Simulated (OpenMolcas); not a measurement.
# Br2 (bromine): PBEsol/cc-pVTZ

Aim: the energy change on altering one bond length of Br2 (bromine) at PBEsol/cc-pVTZ, from 2 runs. 

Program for the calculation: OpenMolcas 26.06.

## (1) The structure to begin with

Br2 has 2 atoms, charge 0, and is taken as a singlet. SMILES: `BrBr`. The coordinates come from a GFN2-xTB relaxation.

Bond lengths: Br1–Br2 2.282 Å.

## (2) A single-point energy at PBEsol/cc-pVTZ

File job.inp:

```
* Br2 Kohn-Sham DFT
>>> EXPORT MOLCAS_PRINT=2
&GATEWAY
BasLib=$CurrDir
Coord
2
angstrom
Br       0.973120      -0.325440       0.498590
Br      -0.973120       0.325440      -0.498590
Basis=cc-pVTZ
Group=NoSym
&SEWARD
&SCF
KSDFT=PBEsol
PrOrbitals=1 1
```

The basis set cc-pVTZ is read from a file made from the Basis Set Exchange's data (not shown).

The run is started by

```bash
$ export MOLCAS_MEM=1860
$ pymolcas job.inp > job.log
```

Output:

```text
--- Start Module: gateway ---
[...]
--- Stop Module: gateway /rc=_RC_ALL_IS_WELL_ ---
--- Start Module: seward ---
[...]
      Basis functions           86
--- Stop Module: seward /rc=_RC_ALL_IS_WELL_ ---
[...]
--- Start Module: scf ---
[...]
       Convergence after  10 Iterations
[...]
::    Total KS-DFT energy                           -5144.2923696852
[...]
      Total spin, S                                     0.0000000000
[...]
      Total electronic charge=   70.000000
      Total            charge=   -0.000000
[...]
      Dipole Moment (debye):
      Origin of the operator (angstrom)=   -0.0000   -0.0000   -0.0000
                   X= -4.1660E-12               Y=  1.9509E-12               Z= -2.2917E-12           Total=  5.1394E-12
      Quadrupole Moment (debye*angstrom):
[...]
--- Stop Module: scf /rc=_RC_ALL_IS_WELL_ ---
[...]
```

Run time: 7.8 s. Hardware: 1 thread of Arm Neoverse V1, shared host; peak memory 0.47 GiB.

## (3) The distorted shape at the same level

File job.inp:

```
>>> EXPORT MOLCAS_PRINT=2

&GATEWAY
  BasLib=$CurrDir
  Coord
  2
  angstrom
  Br       1.459642      -0.488147       0.747865
  Br      -0.973120       0.325440      -0.498590
  Basis=cc-pVTZ
  Group=NoSym

&SEWARD

&SCF
  KSDFT=PBEsol
  PrOrbitals=1 1
```

The basis set cc-pVTZ is read from a file made from the Basis Set Exchange's data (not shown).

The run is started by

```bash
$ export MOLCAS_MEM=1860
$ pymolcas job.inp > job.log
```

Output:

```text
--- Start Module: gateway ---
[...]
--- Stop Module: gateway /rc=_RC_ALL_IS_WELL_ ---
--- Start Module: seward ---
[...]
      Basis functions           86
--- Stop Module: seward /rc=_RC_ALL_IS_WELL_ ---
[...]
--- Start Module: scf ---
[...]
       Convergence after  11 Iterations
[...]
::    Total KS-DFT energy                           -5144.2499627881
[...]
      Total spin, S                                     0.0000000000
[...]
      Total electronic charge=   70.000000
      Total            charge=   -0.000000
[...]
      Dipole Moment (debye):
      Origin of the operator (angstrom)=    0.2433   -0.0814    0.1246
                   X= -3.2234E-06               Y=  1.0780E-06               Z= -1.6516E-06           Total=  3.7790E-06
      Quadrupole Moment (debye*angstrom):
[...]
--- Stop Module: scf /rc=_RC_ALL_IS_WELL_ ---
[...]
```

Wall time 7.8 s (1 thread of Arm Neoverse V1, shared host); peak memory 0.47 GiB.

## (4) What came out

At PBEsol/cc-pVTZ:

| quantity | value |
| --- | --- |
| first shape: total energy | -5144.29237 Eh |
| first shape: dipole moment | 0.00 D |
| first shape: HOMO energy | -6.82 eV |
| first shape: LUMO energy | -4.47 eV |
| first shape: HOMO–LUMO gap | 2.35 eV |
| distorted shape: total energy | -5144.24996 Eh |
| distorted shape: dipole moment | 0.00 D |
| distorted shape: HOMO energy | -7.44 eV |
| distorted shape: LUMO energy | -6.87 eV |
| distorted shape: HOMO–LUMO gap | 0.57 eV |
| energy change with the Br1–Br2 bond stretched from 2.282 to 2.852 Å | 1.154 eV |

With the Br1–Br2 bond stretched from 2.282 to 2.852 Å the energy rises by 1.15 eV (27 kcal/mol). The first shape isn't relaxed at this level, so the change isn't measured from a minimum.
